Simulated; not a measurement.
# Cl2FHOTi: molecular dynamics

Aim: follow the molecule's vibrations and see whether its bonds hold. The start is relaxed first. Runs: 150 steps of 0.5 fs at constant energy, with velocities drawn for 100 K; 150 steps of 0.5 fs at constant energy, with velocities drawn for 100 K.

Method: RHF/def2-SVP.

## 1. The starting structure

Bond lengths: Ti1–Cl2 2.370 Å, Ti1–O3 1.920 Å, O3–H4 1.010 Å, Ti1–Cl5 2.368 Å, Ti1–F6 1.829 Å. Angles: Cl2–Ti1–O3 109.5°, Cl2–Ti1–Cl5 109.5°, Cl2–Ti1–F6 109.5°, O3–Ti1–Cl5 109.5°, O3–Ti1–F6 109.5°, Cl5–Ti1–F6 109.5°, Ti1–O3–H4 109.5°.

Coordinates:

```xyz
6

Ti    0.0000    0.0000    0.0000
Cl    0.0000    0.0000    2.3700
O     1.8106    0.0000   -0.6394
H     2.1269   -0.9521   -0.7560
Cl   -1.1163    1.9339   -0.7892
F    -0.8619   -1.4933   -0.6094
```

## 2. Relaxing the start

input.yaml reads:

```yaml
crystal:
  periodic: [false, false, false]
  atoms:
    - { symbol: Ti, position_ang: [0.0, 0.0, 0.0] }
    - { symbol: Cl, position_ang: [0.0, 0.0, 2.37] }
    - { symbol: O, position_ang: [1.8106, 0.0, -0.6394] }
    - { symbol: H, position_ang: [2.1269, -0.9521, -0.756] }
    - { symbol: Cl, position_ang: [-1.1163, 1.9339, -0.7892] }
    - { symbol: F, position_ang: [-0.8619, -1.4933, -0.6094] }
basis:
  gaussian: { orbitals: def2-SVP }
hamiltonian:
  xc: hf
relax:
  f_tol: 0.02
  max_steps: 40
output:
  orbitals: {}
```

On the command line:

```console
$ dft run input.yaml --threads 1 --pin off --max-ram 2048MiB --backend cpu --events-out ev --progress --plain --runs-dir out
```

The log of the run, shortened:

```text
Warning: RAYON_NUM_THREADS=1 ignored (pool sized by the plan → 1); use --threads N
[...]
Functional definition: HF
[...]
1073 factors; integrals over basis functions are off by at most 2.4e-4 eV
[...]
mean field -52842.64153972 eV, -1941.9312585560 hartree, gradient 8.1e-5 eV, S^2 0.000000; 0 other end points of the search recorded, 0 dependent functions left out
[...]
reference -52842.64153972 eV, -1941.9312585560 hartree; 37, 37 occupied and 63, 63 virtual orbitals, 1073 factors
relax step   1: F+E_penalty+E_count = -52842.64153972 eV  Δ(F+E_penalty+E_count) = +0.000e0 eV  max|allowed force component| = 3.595e0 eV/Å  Δτ_max = 0.0000 Å  (47 SCF iters, accepted)
[...]
relax step   4: F+E_penalty+E_count = -52843.98962186 eV  Δ(F+E_penalty+E_count) = -2.854e-2 eV  max|allowed force component| = 3.404e-1 eV/Å  Δτ_max = 0.0431 Å  (41 SCF iters, accepted)
[...]
relax step   7: F+E_penalty+E_count = -52844.06052988 eV  Δ(F+E_penalty+E_count) = -1.881e-2 eV  max|allowed force component| = 2.746e-1 eV/Å  Δτ_max = 0.1282 Å  (42 SCF iters, accepted)
[...]
relax step  10: F+E_penalty+E_count = -52844.06768130 eV  Δ(F+E_penalty+E_count) = -7.063e-3 eV  max|allowed force component| = 3.149e-2 eV/Å  Δτ_max = 0.0739 Å  (41 SCF iters, accepted)
[...]
relax step  13: F+E_penalty+E_count = -52844.06909666 eV  Δ(F+E_penalty+E_count) = -9.795e-4 eV  max|allowed force component| = 2.363e-2 eV/Å  Δτ_max = 0.0615 Å  (41 SCF iters, accepted)
[...]
relax step  14: F+E_penalty+E_count = -52844.06274593 eV  Δ(F+E_penalty+E_count) = +6.351e-3 eV  max|allowed force component| = 8.367e-1 eV/Å  Δτ_max = 0.0733 Å  (41 SCF iters, rejected (line search))
[...]
relax step  15: F+E_penalty+E_count = -52844.06920517 eV  Δ(F+E_penalty+E_count) = -1.085e-4 eV  max|allowed force component| = 5.041e-3 eV/Å  Δτ_max = 0.0174 Å  (42 SCF iters, accepted)
1073 factors; integrals over basis functions are off by at most 3.2e-4 eV
[...]
mean field -52844.06920517 eV, -1941.9837242934 hartree, gradient 1.4e-5 eV, S^2 0.000000; 1 other end points of the search recorded, 0 dependent functions left out
[...]
reference -52844.06920517 eV, -1941.9837242934 hartree; 37, 37 occupied and 63, 63 virtual orbitals, 1073 factors
Total energy: -52844.06920517 eV, -1941.9837242934 hartree
Atom 0 at    -0.049103    -0.088963     0.030820 Å, force    -0.005041     0.001498     0.002288 eV/Å
Atom 1 at    -0.014625     0.012675     2.230423 Å, force     0.000223     0.000420    -0.000909 eV/Å
Atom 2 at     1.528880    -0.363398    -0.566268 Å, force     0.004283    -0.001731    -0.001964 eV/Å
Atom 3 at     2.417955    -0.466415    -0.870801 Å, force     0.001713     0.001309     0.000087 eV/Å
Atom 4 at    -0.854293     1.783946    -0.802076 Å, force     0.000692    -0.000499     0.000600 eV/Å
Atom 5 at    -1.069516    -1.389345    -0.446097 Å, force    -0.001870    -0.000996    -0.000102 eV/Å
Dipole moment:     0.641885    -0.110271    -0.241369 e Å
```

Wall time 51 s (1 thread of Arm Neoverse V1, shared host); peak memory 0.21 GiB.

Step by step:

| step | energy from step 1 (eV) | largest force component (eV/Å) |
| --- | --- | --- |
| 1 | 0.0000 | 3.5947 |
| 2 | -1.2331 | 1.3149 |
| 3 | -1.3195 | 0.4158 |
| 4 | -1.3481 | 0.3404 |
| 5 | -1.3723 | 0.9168 |
| 6 | -1.4002 | 0.4717 |
| 7 | -1.4190 | 0.2746 |
| 8 | -1.4191 | 0.6415 |
| 9x | -1.4069 | 1.2388 |
| 10 | -1.4261 | 0.0315 |
| 11 | -1.4266 | 0.1131 |
| 12x | -1.3861 | 2.0886 |
| 13 | -1.4276 | 0.0236 |
| 14x | -1.4212 | 0.8367 |
| 15 | -1.4277 | 0.0050 |

Step 1 is the start. 3 steps were tried and not accepted (9, 12, 14; marked x where the table lists them).

After: Bond lengths: Ti1–Cl2 2.202 Å, Ti1–O3 1.709 Å, O3–H4 0.945 Å, Ti1–Cl5 2.202 Å, Ti1–F6 1.720 Å. Angles: Cl2–Ti1–O3 110.0°, Cl2–Ti1–Cl5 110.1°, Cl2–Ti1–F6 108.7°, O3–Ti1–Cl5 110.0°, O3–Ti1–F6 109.2°, Cl5–Ti1–F6 108.7°, Ti1–O3–H4 176.5°.

## 3. Run 1

150 steps of 0.5 fs at constant energy, with velocities drawn for 100 K, from the relaxed start. H is given a mass of 3.016 u.

input.yaml reads:

```yaml
crystal:
  periodic: [false, false, false]
  atoms:
    - { symbol: Ti, position_ang: [-0.049103, -0.088963, 0.03082] }
    - { symbol: Cl, position_ang: [-0.014625, 0.012675, 2.230423] }
    - { symbol: O, position_ang: [1.52888, -0.363398, -0.566268] }
    - { symbol: H, position_ang: [2.417955, -0.466415, -0.870801] }
    - { symbol: Cl, position_ang: [-0.854293, 1.783946, -0.802076] }
    - { symbol: F, position_ang: [-1.069516, -1.389345, -0.446097] }
basis:
  gaussian: { orbitals: def2-SVP }
hamiltonian:
  xc: hf
md:
  timestep: 0.5
  n_steps: 150
  ensemble: nve
  temperature: 100.0
  initial_velocities: maxwell_boltzmann
  seed: 182748
  masses: [{ species: H, mass: 3.016 }]
```

On the command line:

```console
$ dft run input.yaml --threads 1 --pin off --max-ram 2048MiB --backend cpu --events-out ev --progress --plain --runs-dir out
```

The log of the run, shortened:

```text
Warning: RAYON_NUM_THREADS=1 ignored (pool sized by the plan → 1); use --threads N
[...]
[... 1 set-up line as earlier in the session ...]
[...]
1073 factors; integrals over basis functions are off by at most 5.3e-4 eV
[...]
mean field -52844.06919714 eV, -1941.9837239983 hartree, gradient 6.0e-5 eV, S^2 0.000000; 0 other end points of the search recorded, 0 dependent functions left out
[...]
reference -52844.06919714 eV, -1941.9837239983 hartree; 37, 37 occupied and 63, 63 virtual orbitals, 1073 factors
md step     0: t =     0.00 fs  T =   100.0 K  F+E_penalty+E_count = -52844.06919714 eV  E_kin = 0.051704 eV  conserved = -52844.01749314 eV  (41 SCF iters)
[...]
md step    19: t =     9.50 fs  T =    77.8 K  F+E_penalty+E_count = -52844.05765020 eV  E_kin = 0.040212 eV  conserved = -52844.01743850 eV  (68 SCF iters)
[...]
md step    38: t =    19.00 fs  T =    70.4 K  F+E_penalty+E_count = -52844.05388178 eV  E_kin = 0.036394 eV  conserved = -52844.01748752 eV  (43 SCF iters)
[...]
md step    57: t =    28.50 fs  T =    41.9 K  F+E_penalty+E_count = -52844.03913000 eV  E_kin = 0.021688 eV  conserved = -52844.01744156 eV  (43 SCF iters)
[...]
md step    74: t =    37.00 fs  T =    43.8 K  F+E_penalty+E_count = -52844.04009415 eV  E_kin = 0.022631 eV  conserved = -52844.01746321 eV  (43 SCF iters)
md step    75: t =    37.50 fs  T =    45.2 K  F+E_penalty+E_count = -52844.04082128 eV  E_kin = 0.023346 eV  conserved = -52844.01747493 eV  (43 SCF iters)
```

## 4. The output, continued: dynamics from the start

The log, continued, shortened:

```text
md step    76: t =    38.00 fs  T =    46.2 K  F+E_penalty+E_count = -52844.04137645 eV  E_kin = 0.023892 eV  conserved = -52844.01748429 eV  (43 SCF iters)
[...]
md step    94: t =    47.00 fs  T =    35.0 K  F+E_penalty+E_count = -52844.03554267 eV  E_kin = 0.018085 eV  conserved = -52844.01745802 eV  (43 SCF iters)
[...]
md step   112: t =    56.00 fs  T =    41.9 K  F+E_penalty+E_count = -52844.03911445 eV  E_kin = 0.021660 eV  conserved = -52844.01745430 eV  (43 SCF iters)
[...]
md step   130: t =    65.00 fs  T =    46.1 K  F+E_penalty+E_count = -52844.04134373 eV  E_kin = 0.023860 eV  conserved = -52844.01748399 eV  (43 SCF iters)
[...]
md step   148: t =    74.00 fs  T =    37.2 K  F+E_penalty+E_count = -52844.03667780 eV  E_kin = 0.019235 eV  conserved = -52844.01744269 eV  (43 SCF iters)
[...]
md step   149: t =    74.50 fs  T =    37.0 K  F+E_penalty+E_count = -52844.03657500 eV  E_kin = 0.019133 eV  conserved = -52844.01744189 eV  (43 SCF iters)
[...]
md step   150: t =    75.00 fs  T =    37.5 K  F+E_penalty+E_count = -52844.03681621 eV  E_kin = 0.019369 eV  conserved = -52844.01744683 eV  (68 SCF iters)
Total energy: -52844.03681621 eV, -1941.9825340212 hartree
Atom 0 at    -0.083629    -0.092811     0.037890 Å, force    -0.013129    -0.362432    -0.044193 eV/Å
Atom 1 at     0.037902    -0.013364     2.245353 Å, force    -0.070802     0.063073    -0.169436 eV/Å
Atom 2 at     1.505041    -0.343102    -0.573471 Å, force    -0.605278    -0.202694     0.099646 eV/Å
Atom 3 at     2.398802    -0.061380    -0.540906 Å, force     0.568862     0.119129    -0.047106 eV/Å
Atom 4 at    -0.820407     1.770048    -0.846798 Å, force    -0.116535     0.186266     0.057290 eV/Å
Atom 5 at    -1.120652    -1.386520    -0.454626 Å, force     0.236882     0.196657     0.103799 eV/Å
Dipole moment:     0.580394     0.072597    -0.079275 e Å
```

Run time: 7.1 min. Hardware: 1 thread of Arm Neoverse V1, shared host; peak memory 0.21 GiB.

## 5. Frames and traces

The trajectory, every 8 steps (energies from step 0):

| time (fs) | T (K) | potential energy change (meV/atom) | total energy change (meV/atom) |
| --- | --- | --- | --- |
| 0.0 | 100 | 0.0 | 0.00 |
| 4.0 | 89 | 0.9 | 0.01 |
| 8.0 | 84 | 1.4 | 0.00 |
| 12.0 | 78 | 1.9 | 0.00 |
| 16.0 | 69 | 2.7 | 0.01 |
| 20.0 | 68 | 2.7 | 0.00 |
| 24.0 | 55 | 3.9 | 0.01 |
| 28.0 | 44 | 4.9 | 0.01 |
| 32.0 | 45 | 4.7 | 0.00 |
| 36.0 | 41 | 5.1 | 0.01 |
| 40.0 | 44 | 4.9 | 0.00 |
| 44.0 | 39 | 5.3 | 0.00 |
| 48.0 | 32 | 5.8 | 0.01 |
| 52.0 | 40 | 5.2 | 0.00 |
| 56.0 | 42 | 5.0 | 0.01 |
| 60.0 | 46 | 4.6 | 0.01 |
| 64.0 | 47 | 4.6 | 0.00 |
| 68.0 | 38 | 5.4 | 0.01 |
| 72.0 | 42 | 5.0 | 0.00 |
| 75.0 | 37 | 5.4 | 0.01 |

time (fs), T (K) and a bar:
```
      0.0        100 ##############################
      3.5         90 #########################
      6.5         89 #########################
     10.0         77 ####################
     13.0         78 ####################
     16.5         68 ################
     19.5         70 #################
     23.0         55 ##########
     26.0         52 #########
     29.5         41 ####
     32.5         46 ######
     36.0         41 ####
     39.0         46 ######
     42.5         37 ##
     45.5         39 ###
     49.0         33 
     52.0         40 ###
     55.5         40 ###
     58.5         49 #######
     62.0         44 #####
     65.0         46 ######
     68.5         38 ##
     71.5         43 #####
     75.0         37 ##
```

(Part 1 of 2 ends here.)
